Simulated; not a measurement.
Born–Oppenheimer molecular dynamics of a periodic cell of 28 atoms, Si$_{16}$BW$_{8}$F$_{3}$ (surface Si2W(001), adsorbate BF3, incident energy 1.5 eV, 20° from the normal). It starts from an unrelaxed structure (largest force component 2.85 eV/Å).

The calculation used DFT PBEsol, scalar-relativistic, plane waves, PAW. Settings: accuracy low, PAW set soft_1, cutoff 420 eV, k mesh 3x3x1, fermi-dirac smearing 0.1 eV, no spin polarisation.

| Item | Value |
| --- | --- |
| ensemble | NVE (velocity Verlet) |
| time step | 1.5 fs |
| steps asked | 180 |
| starting velocities | zero, but for any typed in the input |
| atoms held | 2, 3, 8, 9, 14, 15, 20, 21 |
| seed | 294609 |

Frames 3 fs apart, positions in Å, forces in eV/Å.

Velocities at 195.0 fs (Å/ps):

```
Si -0.06 0.02 -4.69
Si 0.00 0.00 0.00
W 0.00 0.00 0.00
Si 0.81 -0.52 5.33
Si 1.18 0.40 -0.11
W -0.13 0.12 -0.45
Si -0.14 0.03 -4.79
Si 0.00 0.00 0.00
W 0.00 0.00 0.00
Si -0.05 3.24 4.87
Si 0.94 0.02 1.25
W -0.12 -0.15 -0.56
Si -0.14 0.02 -5.25
Si 0.00 0.00 0.00
W 0.00 0.00 0.00
Si -0.40 0.14 1.16
Si -2.10 0.37 -0.97
W -0.01 0.35 -0.53
Si -0.12 0.05 -4.58
Si 0.00 0.00 0.00
W 0.00 0.00 0.00
Si -0.43 0.17 0.64
Si -1.54 0.28 0.36
W 0.03 -0.20 -0.57
B 6.52 0.09 21.99
F 9.41 -1.14 12.92
F 7.43 -1.68 11.22
F 10.80 -4.15 4.41
```

```xyz
28
Lattice="6.4276 0.0000 0.0000 0.0000 6.4276 0.0000 0.0000 0.0000 19.5356" Properties=species:S:1:pos:R:3:forces:R:3 time_fs=195.0 energy_less_start_eV=0.357 T=442
Si -0.005 0.001 3.516 -0.02 0.00 -0.28
Si 1.607 1.607 2.294 -0.01 0.01 -2.19
W 0.000 0.000 1.000 -0.07 0.00 1.04
Si 1.661 1.498 7.373 0.00 -0.12 -0.43
Si -0.070 0.021 6.114 0.25 -0.02 0.13
W 1.602 1.617 4.749 -0.06 -0.05 1.59
Si -0.010 3.212 3.519 0.01 0.02 -0.31
Si 1.607 4.821 2.294 -0.01 -0.03 -2.16
W 0.000 3.214 1.000 -0.07 -0.01 1.06
Si 1.631 5.083 7.353 -0.06 -0.03 -0.24
Si -0.025 3.222 6.165 0.12 -0.01 0.25
W 1.602 4.808 4.753 -0.07 0.15 1.49
Si 3.212 0.001 3.504 0.02 -0.01 -0.27
Si 4.821 1.607 2.294 0.00 0.00 -1.97
W 3.214 0.000 1.000 0.06 0.00 1.00
Si 4.721 1.539 7.446 0.09 0.10 -0.05
Si 3.239 0.014 6.045 -0.16 0.00 0.21
W 4.817 1.615 4.806 -0.03 0.13 0.52
Si 3.217 3.213 3.520 -0.03 0.02 -0.32
Si 4.821 4.821 2.294 0.00 0.01 -1.96
W 3.214 3.214 1.000 0.06 0.00 1.02
Si 4.729 4.891 7.434 0.10 -0.07 -0.07
Si 3.208 3.232 6.160 -0.10 -0.02 0.10
W 4.819 4.815 4.806 -0.02 0.00 0.45
B 1.664 3.075 9.893 0.45 -0.15 -0.88
F 0.418 3.173 9.474 -0.32 -0.01 0.95
F 2.202 1.907 10.200 -0.18 0.12 0.64
F 2.425 4.157 9.873 0.06 0.01 0.70
28
Lattice="6.4276 0.0000 0.0000 0.0000 6.4276 0.0000 0.0000 0.0000 19.5356" Properties=species:S:1:pos:R:3:forces:R:3 time_fs=198.0 energy_less_start_eV=0.352 T=444
Si -0.005 0.001 3.502 -0.02 0.00 -0.06
Si 1.607 1.607 2.294 -0.02 0.01 -2.22
W 0.000 0.000 1.000 -0.07 0.00 0.96
Si 1.663 1.497 7.389 0.00 -0.12 -0.48
Si -0.066 0.022 6.114 0.21 -0.03 0.07
W 1.602 1.617 4.748 -0.07 -0.05 1.58
Si -0.010 3.213 3.505 0.02 0.02 -0.09
Si 1.607 4.821 2.294 -0.01 -0.03 -2.19
W 0.000 3.214 1.000 -0.07 -0.01 0.98
Si 1.631 5.093 7.367 -0.06 -0.06 -0.29
Si -0.022 3.222 6.169 0.10 -0.01 0.20
W 1.602 4.808 4.752 -0.07 0.16 1.50
Si 3.211 0.001 3.488 0.02 -0.01 -0.01
Si 4.821 1.607 2.294 0.00 0.00 -2.00
W 3.214 0.000 1.000 0.06 0.00 0.92
Si 4.720 1.540 7.449 0.08 0.10 -0.09
Si 3.232 0.015 6.042 -0.11 -0.01 0.15
W 4.817 1.616 4.805 -0.03 0.11 0.53
Si 3.217 3.213 3.505 -0.03 0.02 -0.11
Si 4.821 4.821 2.294 0.00 0.01 -2.00
W 3.214 3.214 1.000 0.06 0.00 0.95
Si 4.728 4.891 7.436 0.11 -0.07 -0.11
Si 3.204 3.233 6.161 -0.07 -0.02 0.05
W 4.819 4.815 4.804 -0.03 0.02 0.46
B 1.685 3.075 9.955 0.43 -0.20 -1.25
F 0.446 3.170 9.515 -0.33 0.01 1.01
F 2.224 1.903 10.236 -0.17 0.07 0.74
F 2.457 4.144 9.888 0.08 0.09 0.80
28
Lattice="6.4276 0.0000 0.0000 0.0000 6.4276 0.0000 0.0000 0.0000 19.5356" Properties=species:S:1:pos:R:3:forces:R:3 time_fs=201.0 energy_less_start_eV=0.347 T=446
Si -0.005 0.001 3.487 -0.02 0.00 0.17
Si 1.607 1.607 2.294 -0.02 0.01 -2.25
W 0.000 0.000 1.000 -0.07 0.00 0.88
Si 1.665 1.494 7.403 -0.01 -0.10 -0.51
Si -0.062 0.023 6.114 0.17 -0.03 0.01
W 1.601 1.617 4.748 -0.07 -0.04 1.54
Si -0.010 3.213 3.490 0.03 0.02 0.14
Si 1.607 4.821 2.294 -0.02 -0.04 -2.22
W 0.000 3.214 1.000 -0.07 -0.01 0.90
Si 1.631 5.102 7.380 -0.07 -0.09 -0.32
Si -0.018 3.222 6.174 0.07 -0.01 0.15
W 1.601 4.807 4.751 -0.08 0.18 1.49
Si 3.211 0.001 3.472 0.02 -0.01 0.25
Si 4.821 1.607 2.294 0.00 0.00 -2.04
W 3.214 0.000 1.000 0.05 0.00 0.83
Si 4.720 1.540 7.452 0.08 0.09 -0.13
Si 3.225 0.016 6.040 -0.05 -0.01 0.10
W 4.817 1.617 4.804 -0.03 0.10 0.54
Si 3.216 3.214 3.491 -0.03 0.02 0.11
Si 4.821 4.821 2.294 0.00 0.01 -2.03
W 3.214 3.214 1.000 0.06 0.00 0.87
Si 4.727 4.891 7.437 0.11 -0.07 -0.15
Si 3.199 3.233 6.162 -0.03 -0.02 0.00
W 4.819 4.814 4.803 -0.03 0.03 0.46
B 1.710 3.073 10.007 0.37 -0.21 -1.48
F 0.472 3.166 9.561 -0.33 0.04 1.03
F 2.245 1.898 10.274 -0.13 0.00 0.81
F 2.490 4.132 9.906 0.10 0.16 0.85
28
Lattice="6.4276 0.0000 0.0000 0.0000 6.4276 0.0000 0.0000 0.0000 19.5356" Properties=species:S:1:pos:R:3:forces:R:3 time_fs=204.0 energy_less_start_eV=0.329 T=453
Si -0.006 0.001 3.473 -0.02 0.00 0.39
Si 1.607 1.607 2.294 -0.02 0.02 -2.28
W 0.000 0.000 1.000 -0.06 0.00 0.80
Si 1.668 1.492 7.415 -0.02 -0.08 -0.52
Si -0.057 0.024 6.114 0.12 -0.03 -0.04
W 1.601 1.618 4.749 -0.07 -0.03 1.50
Si -0.011 3.213 3.475 0.03 0.02 0.37
Si 1.607 4.821 2.294 -0.02 -0.04 -2.25
W 0.000 3.214 1.000 -0.06 -0.01 0.81
Si 1.630 5.111 7.393 -0.07 -0.13 -0.34
Si -0.015 3.222 6.179 0.04 -0.01 0.09
W 1.601 4.807 4.751 -0.09 0.19 1.46
Si 3.211 0.001 3.456 0.03 -0.01 0.50
Si 4.821 1.607 2.294 0.00 0.00 -2.07
W 3.214 0.000 1.000 0.05 0.00 0.73
Si 4.719 1.542 7.455 0.08 0.09 -0.16
Si 3.219 0.017 6.038 0.02 -0.02 0.04
W 4.817 1.618 4.803 -0.03 0.09 0.55
Si 3.216 3.214 3.477 -0.03 0.01 0.34
Si 4.821 4.821 2.294 0.00 0.01 -2.06
W 3.214 3.214 1.000 0.05 0.00 0.79
Si 4.727 4.891 7.438 0.11 -0.07 -0.18
Si 3.194 3.234 6.164 0.00 -0.02 -0.04
W 4.819 4.813 4.801 -0.03 0.04 0.45
B 1.738 3.069 10.047 0.31 -0.23 -1.52
F 0.496 3.163 9.611 -0.35 0.07 0.98
F 2.265 1.894 10.316 -0.08 -0.07 0.81
F 2.523 4.121 9.929 0.12 0.21 0.83
28
Lattice="6.4276 0.0000 0.0000 0.0000 6.4276 0.0000 0.0000 0.0000 19.5356" Properties=species:S:1:pos:R:3:forces:R:3 time_fs=207.0 energy_less_start_eV=0.295 T=466
Si -0.006 0.001 3.460 -0.02 0.00 0.60
Si 1.607 1.607 2.294 -0.03 0.02 -2.30
W 0.000 0.000 1.000 -0.06 0.00 0.72
Si 1.670 1.489 7.426 -0.02 -0.05 -0.51
Si -0.051 0.025 6.114 0.07 -0.03 -0.09
W 1.600 1.618 4.750 -0.08 -0.02 1.44
Si -0.011 3.213 3.461 0.04 0.01 0.59
Si 1.607 4.821 2.294 -0.02 -0.04 -2.27
W 0.000 3.214 1.000 -0.06 -0.01 0.73
Si 1.629 5.120 7.404 -0.06 -0.16 -0.34
Si -0.011 3.222 6.184 0.01 0.00 0.04
W 1.600 4.807 4.752 -0.09 0.20 1.42
Si 3.211 0.001 3.442 0.03 0.00 0.73
Si 4.821 1.607 2.294 0.00 0.00 -2.09
W 3.214 0.000 1.000 0.04 0.00 0.65
Si 4.719 1.543 7.457 0.07 0.09 -0.19
Si 3.212 0.018 6.037 0.08 -0.02 0.00
W 4.817 1.619 4.802 -0.03 0.07 0.55
Si 3.215 3.214 3.464 -0.03 0.01 0.54
Si 4.821 4.821 2.294 0.00 0.01 -2.09
W 3.214 3.214 1.000 0.04 -0.01 0.71
Si 4.727 4.891 7.439 0.10 -0.07 -0.20
Si 3.188 3.235 6.165 0.04 -0.02 -0.07
W 4.819 4.813 4.801 -0.03 0.05 0.45
B 1.768 3.064 10.075 0.25 -0.26 -1.35
F 0.519 3.160 9.666 -0.37 0.10 0.86
F 2.285 1.889 10.362 -0.03 -0.11 0.75
F 2.557 4.111 9.955 0.14 0.24 0.74
28
Lattice="6.4276 0.0000 0.0000 0.0000 6.4276 0.0000 0.0000 0.0000 19.5356" Properties=species:S:1:pos:R:3:forces:R:3 time_fs=210.0 energy_less_start_eV=0.251 T=482
Si -0.006 0.001 3.449 -0.02 0.00 0.78
Si 1.607 1.607 2.294 -0.03 0.02 -2.31
W 0.000 0.000 1.000 -0.05 0.01 0.65
Si 1.672 1.486 7.435 -0.03 -0.02 -0.48
Si -0.046 0.026 6.114 0.02 -0.04 -0.13
W 1.600 1.618 4.752 -0.08 -0.01 1.37
Si -0.011 3.214 3.450 0.04 0.01 0.77
Si 1.607 4.821 2.294 -0.02 -0.04 -2.29
W 0.000 3.214 1.000 -0.05 -0.01 0.65
Si 1.628 5.128 7.414 -0.06 -0.20 -0.33
Si -0.008 3.222 6.190 -0.02 0.00 0.00
W 1.600 4.807 4.753 -0.10 0.20 1.38
Si 3.211 0.001 3.431 0.03 0.00 0.92
Si 4.821 1.607 2.294 -0.01 0.01 -2.11
W 3.214 0.000 1.000 0.04 0.00 0.57
Si 4.719 1.545 7.459 0.07 0.09 -0.22
Si 3.205 0.019 6.035 0.15 -0.03 -0.03
W 4.817 1.621 4.802 -0.03 0.06 0.55
Si 3.215 3.215 3.452 -0.02 0.01 0.73
Si 4.821 4.821 2.294 0.00 0.01 -2.11
W 3.214 3.214 1.000 0.04 -0.01 0.64
Si 4.727 4.890 7.439 0.10 -0.07 -0.22
Si 3.184 3.235 6.166 0.09 -0.02 -0.10
W 4.819 4.812 4.800 -0.03 0.05 0.44
B 1.800 3.056 10.093 0.19 -0.30 -1.02
F 0.540 3.157 9.724 -0.37 0.13 0.69
F 2.305 1.884 10.412 0.01 -0.11 0.61
F 2.592 4.101 9.985 0.15 0.24 0.59
28
Lattice="6.4276 0.0000 0.0000 0.0000 6.4276 0.0000 0.0000 0.0000 19.5356" Properties=species:S:1:pos:R:3:forces:R:3 time_fs=213.0 energy_less_start_eV=0.209 T=499
Si -0.007 0.001 3.440 -0.02 0.01 0.92
Si 1.607 1.607 2.294 -0.03 0.02 -2.32
W 0.000 0.000 1.000 -0.05 0.01 0.60
Si 1.675 1.484 7.442 -0.03 0.02 -0.43
Si -0.040 0.027 6.113 -0.04 -0.04 -0.16
W 1.599 1.618 4.754 -0.08 0.00 1.30
Si -0.011 3.214 3.441 0.04 0.01 0.93
Si 1.607 4.821 2.294 -0.03 -0.04 -2.29
W 0.000 3.214 1.000 -0.05 -0.01 0.59
Si 1.627 5.136 7.423 -0.06 -0.23 -0.32
Si -0.004 3.221 6.196 -0.06 0.01 -0.03
W 1.599 4.807 4.755 -0.10 0.21 1.33
Si 3.211 0.001 3.422 0.04 0.00 1.07
Si 4.821 1.607 2.294 -0.01 0.01 -2.13
W 3.214 0.000 1.000 0.03 0.00 0.51
Si 4.719 1.547 7.460 0.07 0.09 -0.24
Si 3.199 0.020 6.033 0.21 -0.03 -0.05
W 4.816 1.622 4.801 -0.03 0.05 0.55
Si 3.214 3.215 3.443 -0.02 0.01 0.88
Si 4.821 4.821 2.294 -0.01 0.01 -2.12
W 3.214 3.214 1.000 0.03 -0.01 0.58
Si 4.727 4.890 7.438 0.10 -0.07 -0.23
Si 3.179 3.236 6.167 0.13 -0.02 -0.12
W 4.819 4.812 4.799 -0.03 0.06 0.43
B 1.834 3.046 10.102 0.09 -0.31 -0.56
F 0.560 3.155 9.786 -0.28 0.15 0.50
F 2.325 1.878 10.464 0.04 -0.06 0.42
F 2.627 4.093 10.017 0.13 0.17 0.40
28
Lattice="6.4276 0.0000 0.0000 0.0000 6.4276 0.0000 0.0000 0.0000 19.5356" Properties=species:S:1:pos:R:3:forces:R:3 time_fs=216.0 energy_less_start_eV=0.179 T=510
Si -0.007 0.001 3.434 -0.02 0.01 1.01
Si 1.607 1.607 2.294 -0.04 0.02 -2.31
W 0.000 0.000 1.000 -0.04 0.01 0.57
Si 1.677 1.481 7.449 -0.03 0.06 -0.37
Si -0.034 0.027 6.112 -0.09 -0.03 -0.18
W 1.598 1.619 4.758 -0.08 0.02 1.23
Si -0.010 3.214 3.434 0.04 0.01 1.04
Si 1.607 4.821 2.294 -0.03 -0.04 -2.29
W 0.000 3.214 1.000 -0.04 -0.01 0.55
Si 1.625 5.143 7.431 -0.05 -0.26 -0.29
Si -0.001 3.221 6.201 -0.09 0.01 -0.06
W 1.599 4.807 4.758 -0.11 0.21 1.27
Si 3.211 0.001 3.417 0.04 0.00 1.17
Si 4.821 1.607 2.294 -0.01 0.01 -2.14
W 3.214 0.000 1.000 0.02 0.00 0.48
Si 4.719 1.549 7.460 0.07 0.09 -0.25
Si 3.193 0.021 6.031 0.27 -0.04 -0.05
W 4.816 1.623 4.801 -0.02 0.04 0.54
Si 3.213 3.215 3.437 -0.01 0.00 0.99
Si 4.821 4.821 2.294 -0.01 0.02 -2.13
W 3.214 3.214 1.000 0.02 -0.01 0.54
Si 4.728 4.889 7.436 0.09 -0.07 -0.24
Si 3.175 3.236 6.167 0.17 -0.01 -0.13
W 4.819 4.811 4.799 -0.02 0.06 0.43
B 1.868 3.034 10.107 -0.05 -0.26 -0.05
F 0.578 3.154 9.850 -0.09 0.14 0.31
F 2.345 1.872 10.518 0.05 0.02 0.17
F 2.663 4.086 10.051 0.05 0.03 0.18
```

Of the whole run (270 fs, mean temperature of the second half 436 K): The conserved energy stayed within 0.093 meV per atom of its start (net change -0.068 meV per atom), so the integration is sound. A run of 0.27 ps of so small a system gives no equilibrium averages. Limits of this set-up: coarse k mesh, slab without dipole correction, no dispersion correction for a molecule that may bind weakly, PAW files made for another functional, low accuracy level.

Time of the run: 54 min on 4 threads of Intel(R) Xeon(R) Processor @ 2.50GHz (Skylake/Cascade Lake), on a shared host, peak memory 2.5 GiB.
